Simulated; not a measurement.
# A two-dimensional sheet of HfO₂ of the 1H type: a line through an energy map

One line of a two-coordinate grid on a two-dimensional sheet of HfO₂ of the 1H type (3 atoms in the cell): lattice constant a of the sheet (both vectors scaled alike) is varied, at thickness: height of O2 above O3, all heights scaled alike = 2.574 Å.

Computed with an electronic-structure code (DFT PBE+D3(BJ), scalar-relativistic, plane waves, PAW, unless a step's input says otherwise).

17 further runs of the same task are left out: 17 set aside as unsound or not needed. Runs told in other sessions of the task aren't counted.

### 1 Starting point

It takes space group P-6m2 (No. 187, hexagonal). Conventional cell: a = 2.860 Å, b = 2.860 Å, c = 32.000 Å, α = 90.00°, β = 90.00°, γ = 120.00°. Hf (site symmetry -6m2) is surrounded by 6 O at 2.09 Å. O (site symmetry 3m) is surrounded by 3 Hf at 2.09 Å.

As a file:

```xyz
3
Lattice="2.8600 0.0000 0.0000 -1.4300 2.4768 0.0000 0.0000 0.0000 32.0000" Properties=species:S:1:pos:R:3 pbc="T T T"
Hf    0.0000    0.0000   16.0000
O     0.0000    1.6512   17.2870
O     0.0000    1.6512   14.7130
```

This is the geometry of the first run shown, built on a cell relaxed beforehand with the same method.

### 2 What is varied

Atoms count from 1 in the order of the input.

The lattice constant and the thickness of a sheet are varied, nothing relaxed.

The axes are (1) lattice constant a of the sheet (both vectors scaled alike): 7 values from 2.860 to 3.358 Å; (2) thickness: height of O2 above O3, all heights scaled alike: 7 values from 2.089 to 2.574 Å.

Nothing else is relaxed. Points are written as (first, second).

### 3 The run at (2.860 Å, 2.574 Å)

Along c the cell is not periodic, so the sheet has no images above or below.

input.yaml

```yaml
crystal:
  lattice:
    - [2.86, 0.0, 0.0]
    - [-1.43, 2.4768326548, 0.0]
    - [0.0, 0.0, 32.0]
  atoms:
    - { symbol: Hf, position: [0.0, 0.0, 0.5] }
    - { symbol: O, position: [0.3333333333, 0.6666666667, 0.54021875] }
    - { symbol: O, position: [0.3333333333, 0.6666666667, 0.45978125] }
  periodic: [true, true, false]
basis:
  ecutwfc: 420
kpoints:
  mp_grid: { grid: [12, 12, 1] }
hamiltonian:
  xc: pbe
  pseudopotentials: { kind: paw, paw: { folder: soft_1 } }
  dispersion: d3bj
scf:
  occupations: { method: gaussian, width: 0.02 }
output:
  forces: true
  stress: true
  eigenvalues: true
```

Launch:

```console
$ dft run input.yaml --threads 1 --pin off --max-ram 3072MiB --backend cpu --events-out ev --progress --plain --runs-dir out
```

What it wrote, shortened:

```text
Warning: RAYON_NUM_THREADS=1 ignored (pool sized by the plan → 1); use --threads N
[...]
Pseudopotentials: kind: paw
Pseudopotential: Hf, paw, valence charge 26, recommended cutoff 420 eV (normal), <dir>
Pseudopotential: O, paw, valence charge 6, recommended cutoff 420 eV (normal), <dir>
Functional definition: PBE
[...]
Crystal: 3 atoms, lattice volume = 226.680 Å³
Basis set: ecut = 420 eV, 4451 PW (Γ), exchange–correlation on 40×40×432 points (8 copies of the dense FFT grid, shifted against one another)
Bands: 23, of which v1, the nominal top of the filled ones, is band 19 counted from 1 (18 counted from 0)
Symmetry: 12 space group operations
Space group: P-6m2 (ITA 187), of the structure as read, at distance tolerance 6.1e-5 Å
k-points: 19 of 144 (time reversal used)
[...]
SCF iter   1: F=—  HF=-16862.585194 eV  |F-HF|=—  |Δ(HF+E_count)|=         —  Δρ=7.12e-2  dr2=1.29e1  ethr=3.10e-3  ⟨swp⟩=13.5  Hψ=3339  notcnv=0
[...]
SCF iter  10: F=-16859.494239 eV  HF=-16859.494240 eV  |F-HF|=7.07e-8  |Δ(HF+E_count)|=   3.20e-7  Δρ=4.22e-6  dr2=6.47e-8  ethr=2.63e-10  ⟨swp⟩=10.8  Hψ=4060  notcnv=0
[...]
SCF converged after 10 iterations
Free energy (F): -16859.494239 eV
[...]
E sigma→0 (E₀):  -16859.494239 eV
Fermi energy:    -8.025352 eV
[...]
--- Forces (eV/Å), atoms counted from 1 ---
  atom   1  Hf     0.00000000    -0.00000000     0.00000000
  atom   2  O      0.00000000    -0.00000000    -1.67626122
  atom   3  O      0.00000000    -0.00000000     1.67626122
[...]
--- 2D stress c σ (N/m, compression-positive) ---
       22.877056       0.000000       0.000000
        0.000000      22.877056       0.000000
        0.000000       0.000000       0.000000
  P = ½ c Tr σ = 22.8771 N/m
--- Band table (eV; the first three rows and the last of 19) ---
  k-point 0: bands = ["-69.3061", "-38.2316", "-37.4265", "-37.4265", "-26.5595", "-24.5431", "-19.1989", "-19.0463", "-19.0463", "-18.9835", "-18.9557", "-18.9185", "-18.9185", "-13.6856", "-11.0524", "-11.0524", "-9.8732", "-9.8732", "-9.5821", "-5.4198", "-3.0052", "-3.0052", "-2.1508"]
[...]
```

It took 12 s on 1 thread of Arm Neoverse V1, shared host; peak memory 0.4 GiB.

This gives gap on the mesh 2.24 eV; ionisation potential 9.14 eV; electron affinity 6.91 eV.

### 4 Grid point (2.943 Å, 2.574 Å)

Edit input.yaml of step 3 so:

```diff
@@ -2,4 +2,4 @@
   lattice:
-    - [2.86, 0.0, 0.0]
-    - [-1.43, 2.4768326548, 0.0]
+    - [2.943, 0.0, 0.0]
+    - [-1.4715, 2.5487127633, 0.0]
     - [0.0, 0.0, 32.0]
```

Launch:

```console
$ dft run input.yaml --threads 1 --pin off --max-ram 3072MiB --backend cpu --events-out ev --progress --plain --runs-dir out
```

What it wrote, shortened:

```text
Warning: RAYON_NUM_THREADS=1 ignored (pool sized by the plan → 1); use --threads N
[...]
[... 4 set-up lines as earlier in the session ...]
[...]
Crystal: 3 atoms, lattice volume = 240.028 Å³
Basis set: ecut = 420 eV, 4607 PW (Γ), exchange–correlation on 40×40×432 points (8 copies of the dense FFT grid, shifted against one another)
Bands: 23, of which v1, the nominal top of the filled ones, is band 19 counted from 1 (18 counted from 0)
[... 1 set-up line as earlier in the session ...]
Space group: P-6m2 (ITA 187), of the structure as read, at distance tolerance 6.2e-5 Å
k-points: 19 of 144 (time reversal used)
[...]
SCF iter   1: F=—  HF=-16863.250672 eV  |F-HF|=—  |Δ(HF+E_count)|=         —  Δρ=7.02e-2  dr2=1.39e1  ethr=3.10e-3  ⟨swp⟩=12.8  Hψ=3212  notcnv=0
[...]
SCF iter  11: F=-16859.950633 eV  HF=-16859.950633 eV  |F-HF|=4.05e-9  |Δ(HF+E_count)|=   4.31e-8  Δρ=1.94e-6  dr2=4.41e-9  ethr=2.63e-10  ⟨swp⟩=11.8  Hψ=3579  notcnv=0
[...]
SCF converged after 11 iterations
Free energy (F): -16859.950633 eV
[...]
E sigma→0 (E₀):  -16859.950633 eV
Fermi energy:    -7.949053 eV
[...]
--- Forces (eV/Å), atoms counted from 1 ---
  atom   1  Hf    -0.00000000    -0.00000000     0.00000000
  atom   2  O     -0.00000000    -0.00000000    -2.16223657
  atom   3  O     -0.00000000    -0.00000000     2.16223657
[...]
--- 2D stress c σ (N/m, compression-positive) ---
       12.598650       0.000000       0.000000
        0.000000      12.598650       0.000000
        0.000000       0.000000       0.000000
  P = ½ c Tr σ = 12.5987 N/m
--- Band table (eV; the first three rows and the last of 19) ---
  k-point 0: bands = ["-69.4471", "-38.2519", "-37.6748", "-37.6748", "-26.2928", "-24.5073", "-19.3559", "-19.2385", "-19.2385", "-19.1948", "-19.1618", "-19.1395", "-19.1395", "-13.3865", "-11.0131", "-11.0131", "-9.8863", "-9.8863", "-9.3879", "-5.3463", "-3.1045", "-3.1045", "-2.6597"]
[...]
```

It took 14 s on 1 thread of Arm Neoverse V1, shared host; peak memory 0.41 GiB.

Read from this run: gap on the mesh 2.24 eV; ionisation potential 9.07 eV; electron affinity 6.83 eV.

### 5 The run at (3.026 Å, 2.574 Å)

Edit input.yaml of step 4 so:

```diff
@@ -2,4 +2,4 @@
   lattice:
-    - [2.943, 0.0, 0.0]
-    - [-1.4715, 2.5487127633, 0.0]
+    - [3.026, 0.0, 0.0]
+    - [-1.513, 2.6205928718, 0.0]
     - [0.0, 0.0, 32.0]
```

Launch:

```console
$ dft run input.yaml --threads 1 --pin off --max-ram 3072MiB --backend cpu --events-out ev --progress --plain --runs-dir out
```

What it wrote, shortened:

```text
[...]
SCF converged after 11 iterations
Free energy (F): -16860.172650 eV
[...]
E sigma→0 (E₀):  -16860.172650 eV
Fermi energy:    -7.848088 eV
[...]
--- Forces (eV/Å), atoms counted from 1 ---
  atom   1  Hf    -0.00000000    -0.00000000     0.00000000
  atom   2  O      0.00000000    -0.00000000    -2.50774058
  atom   3  O     -0.00000000    -0.00000000     2.50774058
[...]
--- 2D stress c σ (N/m, compression-positive) ---
        4.326449       0.000000       0.000000
        0.000000       4.326449       0.000000
        0.000000       0.000000       0.000000
  P = ½ c Tr σ = 4.3264 N/m
--- Band table (eV; the first three rows and the last of 19) ---
  k-point 0: bands = ["-69.6100", "-38.3201", "-37.9068", "-37.9068", "-26.0217", "-24.4297", "-19.5303", "-19.4402", "-19.4402", "-19.4109", "-19.3772", "-19.3650", "-19.3650", "-13.0832", "-10.9490", "-10.9490", "-9.8647", "-9.8647", "-9.1844", "-5.3111", "-3.2016", "-3.2016", "-3.0962"]
[...]
```

Wall time 13 s (1 thread of Arm Neoverse V1, shared host); peak memory 0.43 GiB.

Read from this run: gap on the mesh 2.21 eV; ionisation potential 8.95 eV; electron affinity 6.74 eV.

### 6 Point (3.109 Å, 2.574 Å)

Edit input.yaml of step 5 so:

```diff
@@ -2,4 +2,4 @@
   lattice:
-    - [3.026, 0.0, 0.0]
-    - [-1.513, 2.6205928718, 0.0]
+    - [3.109, 0.0, 0.0]
+    - [-1.5545, 2.6924729804, 0.0]
     - [0.0, 0.0, 32.0]
```

Launch:

```console
$ dft run input.yaml --threads 1 --pin off --max-ram 3072MiB --backend cpu --events-out ev --progress --plain --runs-dir out
```

What it wrote, shortened:

```text
[...]
SCF converged after 11 iterations
Free energy (F): -16860.197021 eV
[...]
E sigma→0 (E₀):  -16860.197021 eV
Fermi energy:    -7.730829 eV
[...]
--- Forces (eV/Å), atoms counted from 1 ---
  atom   1  Hf     0.00000000     0.00000000     0.00000000
  atom   2  O      0.00000000     0.00000000    -2.73619743
  atom   3  O      0.00000000     0.00000000     2.73619743
[...]
--- 2D stress c σ (N/m, compression-positive) ---
       -2.276349       0.000000       0.000000
        0.000000      -2.276349       0.000000
        0.000000       0.000000       0.000000
  P = ½ c Tr σ = -2.2763 N/m
--- Band table (eV; the first three rows and the last of 19) ---
  k-point 0: bands = ["-69.7851", "-38.4224", "-38.1236", "-38.1236", "-25.7489", "-24.3190", "-19.7131", "-19.6443", "-19.6443", "-19.6255", "-19.5943", "-19.5888", "-19.5888", "-12.7793", "-10.8641", "-10.8641", "-9.8143", "-9.8143", "-8.9753", "-5.3098", "-3.4659", "-3.2979", "-3.2979"]
[...]
```

Wall time 15 s (1 thread of Arm Neoverse V1, shared host); peak memory 0.44 GiB.

Read from this run: gap on the mesh 2.15 eV; ionisation potential 8.81 eV; electron affinity 6.66 eV.

### 7 Grid point (3.192 Å, 2.574 Å)

Edit input.yaml of step 6 so:

```diff
@@ -2,4 +2,4 @@
   lattice:
-    - [3.109, 0.0, 0.0]
-    - [-1.5545, 2.6924729804, 0.0]
+    - [3.192, 0.0, 0.0]
+    - [-1.596, 2.7643530889, 0.0]
     - [0.0, 0.0, 32.0]
```

Launch:

```console
$ dft run input.yaml --threads 1 --pin off --max-ram 3072MiB --backend cpu --events-out ev --progress --plain --runs-dir out
```

What it wrote, shortened:

```text
[...]
SCF converged after 12 iterations
Free energy (F): -16860.055643 eV
[...]
E sigma→0 (E₀):  -16860.055643 eV
Fermi energy:    -7.619255 eV
[...]
--- Forces (eV/Å), atoms counted from 1 ---
  atom   1  Hf    -0.00000000     0.00000000    -0.00000000
  atom   2  O      0.00000000    -0.00000000    -2.86858401
  atom   3  O     -0.00000000     0.00000000     2.86858401
[...]
--- 2D stress c σ (N/m, compression-positive) ---
       -7.496256       0.000000       0.000000
        0.000000      -7.496256       0.000000
        0.000000       0.000000       0.000000
  P = ½ c Tr σ = -7.4963 N/m
--- Band table (eV; the first three rows and the last of 19) ---
  k-point 0: bands = ["-69.9673", "-38.5492", "-38.3282", "-38.3282", "-25.4773", "-24.1834", "-19.9014", "-19.8492", "-19.8492", "-19.8379", "-19.8112", "-19.8098", "-19.8098", "-12.4784", "-10.7625", "-10.7625", "-9.7405", "-9.7405", "-8.7642", "-5.3402", "-3.7757", "-3.3951", "-3.3951"]
[...]
```

It took 14 s on 1 thread of Arm Neoverse V1, shared host; peak memory 0.45 GiB.

This gives gap on the mesh 2.04 eV; ionisation potential 8.64 eV; electron affinity 6.60 eV.

### 8 Grid point (3.275 Å, 2.574 Å)

Edit input.yaml of step 7 so:

```diff
@@ -2,4 +2,4 @@
   lattice:
-    - [3.192, 0.0, 0.0]
-    - [-1.596, 2.7643530889, 0.0]
+    - [3.275, 0.0, 0.0]
+    - [-1.6375, 2.8362331974, 0.0]
     - [0.0, 0.0, 32.0]
```

Launch:

```console
$ dft run input.yaml --threads 1 --pin off --max-ram 3072MiB --backend cpu --events-out ev --progress --plain --runs-dir out
```

What it wrote, shortened:

```text
Warning: RAYON_NUM_THREADS=1 ignored (pool sized by the plan → 1); use --threads N
[...]
[... 4 set-up lines as earlier in the session ...]
[...]
Crystal: 3 atoms, lattice volume = 297.237 Å³
Basis set: ecut = 420 eV, 5903 PW (Γ), exchange–correlation on 48×48×432 points (8 copies of the dense FFT grid, shifted against one another)
Bands: 23, of which v1, the nominal top of the filled ones, is band 19 counted from 1 (18 counted from 0)
[... 1 set-up line as earlier in the session ...]
Space group: P-6m2 (ITA 187), of the structure as read, at distance tolerance 6.7e-5 Å
k-points: 19 of 144 (time reversal used)
[...]
SCF iter   1: F=—  HF=-16864.087172 eV  |F-HF|=—  |Δ(HF+E_count)|=         —  Δρ=6.76e-2  dr2=1.82e1  ethr=3.10e-3  ⟨swp⟩=9.7  Hψ=2645  notcnv=0
[...]
SCF iter  12: F=-16859.776320 eV  HF=-16859.776320 eV  |F-HF|=2.75e-8  |Δ(HF+E_count)|=   7.13e-9  Δρ=1.43e-6  dr2=3.86e-9  ethr=2.63e-10  ⟨swp⟩=11.0  Hψ=2951  notcnv=0
[...]
SCF converged after 12 iterations
Free energy (F): -16859.776320 eV
[...]
E sigma→0 (E₀):  -16859.776320 eV
Fermi energy:    -7.502514 eV
[...]
--- Forces (eV/Å), atoms counted from 1 ---
  atom   1  Hf     0.00000000     0.00000000     0.00000000
  atom   2  O      0.00000000     0.00000000    -2.92284935
  atom   3  O      0.00000000     0.00000000     2.92284935
[...]
--- 2D stress c σ (N/m, compression-positive) ---
      -11.570444       0.000000       0.000000
        0.000000     -11.570444       0.000000
        0.000000       0.000000       0.000000
  P = ½ c Tr σ = -11.5704 N/m
--- Band table (eV; the first three rows and the last of 19) ---
  k-point 0: bands = ["-70.1505", "-38.6910", "-38.5207", "-38.5207", "-25.2092", "-24.0298", "-20.0886", "-20.0494", "-20.0494", "-20.0433", "-20.0231", "-20.0231", "-20.0222", "-12.1824", "-10.6472", "-10.6472", "-9.6483", "-9.6483", "-8.5536", "-5.3978", "-4.0318", "-3.4932", "-3.4932"]
[...]
```

Run time: 17 s. Hardware: 1 thread of Arm Neoverse V1, shared host; peak memory 0.46 GiB.

This gives gap on the mesh 1.92 eV; ionisation potential 8.46 eV; electron affinity 6.54 eV.

### 9 A further run, with the input changed

Edit input.yaml of step 8 so:

```diff
@@ -20,5 +20,7 @@
   occupations: { method: gaussian, width: 0.02 }
+  max_iter: 50
 output:
   forces: true
+  eigenvalues: true
   stress: true
-  eigenvalues: true
+total_charge: 0.5
```

Launch:

```console
$ dft run input.yaml --threads 1 --pin off --max-ram 3072MiB --backend cpu --events-out ev --progress --plain --runs-dir out
```

What it wrote, shortened:

```text
Warning: RAYON_NUM_THREADS=1 ignored (pool sized by the plan → 1); use --threads N
[...]
[... 4 set-up lines as earlier in the session ...]
[...]
Crystal: 3 atoms, lattice volume = 297.237 Å³
Basis set: ecut = 420 eV, 5903 PW (Γ), exchange–correlation on 48×48×432 points (8 copies of the dense FFT grid, shifted against one another)
Bands: 23, of which v1, the nominal top of the filled ones, is band 19 counted from 1 (18 counted from 0)
[... 2 set-up lines as earlier in the session ...]
k-points: 19 of 144 (time reversal used)
[...]
SCF iter   1: F=—  HF=-16860.402545 eV  |F-HF|=—  |Δ(HF+E_count)|=         —  Δρ=5.27e-2  dr2=7.95e0  ethr=3.10e-3  ⟨swp⟩=25.1  Hψ=6029  notcnv=0
[...]
SCF iter  11: F=-16857.819993 eV  HF=-16857.819993 eV  |F-HF|=4.89e-8  |Δ(HF+E_count)|=   2.06e-7  Δρ=1.37e-6  dr2=5.23e-9  ethr=2.67e-10  ⟨swp⟩=18.5  Hψ=4967  notcnv=0
[...]
SCF converged after 11 iterations
Free energy (F): -16857.819993 eV
[...]
E sigma→0 (E₀):  -16857.819230 eV
Entropy (-TS):   -0.001525 eV (-0.508 meV/atom)
Fermi energy:    0.446514 eV
[...]
--- Forces (eV/Å), atoms counted from 1 ---
  atom   1  Hf     0.00000000     0.00000000     0.00000000
  atom   2  O     -0.00000000     0.00000000    -3.67704659
  atom   3  O     -0.00000000     0.00000000     3.67704659
[...]
--- 2D stress c σ (N/m, compression-positive) ---
      -12.549288       0.000000       0.000000
       -0.000000     -12.549288       0.000000
        0.000000       0.000000       0.000000
  P = ½ c Tr σ = -12.5493 N/m
--- Band table (eV; the first three rows and the last of 19) ---
[... band rows left out ...]
[...]
```

It took 20 s on 1 thread of Arm Neoverse V1, shared host; peak memory 0.45 GiB.

### 10 A look at that input

This run ends as converged. That alone doesn't make the input a sound one.

Look at the input: total_charge is 0.5. With this charge the calculation describes a differently charged system.

The way back: delete total_charge (the default then holds).

| run | ending | energy change | gap (eV) | force (eV/Å) | cycles | time |
| --- | --- | --- | --- | --- | --- | --- |
| step 8 | converged | - | 1.92 | 2.92 | 12 | 17 s |
| altered | converged | not comparable | 0.00 | 3.68 | 11 | 20 s |

A change of charge puts the total energy on another scale; the Fermi level moves into a band, so no gap parts filled from empty levels (it was 1.92 eV) and the largest force goes from 2.92 to 3.68 eV/Å. 

(Part 1 of 2 ends here.)
